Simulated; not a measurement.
Consider vertical energies of changing the electron count of CH8BPS, SMILES CS[BH2-][PH3+] (unnamed code's Python interface).

`ch8bps.py`
```python
"""Vertical ionisation energy and electron affinity of CH8BPS."""

import dft as az


def single_point(molecule, charge=0, unpaired=0):
    calc = molecule.calculation().basis(gaussian="def2-SVPD").functional("b3lyp").accuracy("medium")
    if charge:
        calc = calc.charge(charge)
    if unpaired:
        calc = calc.spin("collinear", total=unpaired)
    return calc.run(threads=1).report["free_energy_ev"]

geometry = (
    az.Crystal.molecule()
    .atom("C", [2.2103, 0.3969, 0.4911])
    .atom("S", [0.5127, 0.5746, 1.1243])
    .atom("B", [-0.3095, -0.2118, -0.3959])
    .atom("P", [-2.1861, -0.2326, -0.1509])
    .atom("H", [2.4487, -0.6746, 0.3243])
    .atom("H", [2.3285, 0.9619, -0.4573])
    .atom("H", [2.9185, 0.8066, 1.24])
    .atom("H", [-0.0507, 0.423, -1.3703])
    .atom("H", [0.0781, -1.3301, -0.533])
    .atom("H", [-2.5004, -0.9846, 0.9968])
    .atom("H", [-2.7977, -0.8153, -1.2768])
    .atom("H", [-2.6525, 1.086, 0.0078])
)

# total-energy differences at one geometry
parent = single_point(geometry, 0, 0)
cation = single_point(geometry, 1, 1)
print(f"E(N)   = {parent:.5f} eV")
print(f"E(N-1) = {cation:.5f} eV  (1 unpaired)")
print(f"vertical ionisation energy {cation - parent:.3f} eV")
anion = single_point(geometry, -1, 1)
print(f"E(N+1) = {anion:.5f} eV  (1 unpaired)")
print(f"vertical electron affinity {parent - anion:.3f} eV" + ("" if anion < parent else " (unbound in this basis)"))
print(f"fundamental gap IP - EA = {cation + anion - 2 * parent:.3f} eV")
```

What does it cost to change the electron count at this fixed geometry?

At this unrelaxed geometry removing an electron costs 7.55 eV and an added one is unbound in this basis (by 0.75 eV).

What the script printed:

```console
$ python ch8bps.py
E(N)   = -21961.52882 eV
E(N-1) = -21953.97955 eV  (1 unpaired)
vertical ionisation energy 7.549 eV
E(N+1) = -21960.77599 eV  (1 unpaired)
vertical electron affinity -0.753 eV (unbound in this basis)
fundamental gap IP - EA = 8.302 eV
```

Notes:
- These settings explore the input space; basis and method may be short of convergence.
- The geometry is a force-field or estimated start, not a minimum of this method, and the basis set is short of its limit. All parts are taken at fixed geometry, without zero-point energy. At an unrelaxed start these energies can be a whole eV from those at the minimum, and a small affinity can change sign.
- b3lyp holds the VWN-RPA fit, as in Gaussian; the form of ORCA and Turbomole is b3lyp5.
- A negative electron affinity means that the anion is unbound here; its size hangs on the basis and tends to about zero as the basis grows, and so does its part in any gap built on it.
- It ran for 47 s on 1 thread of Arm Neoverse V1, with other jobs on the host, peak memory 0.57 GiB.
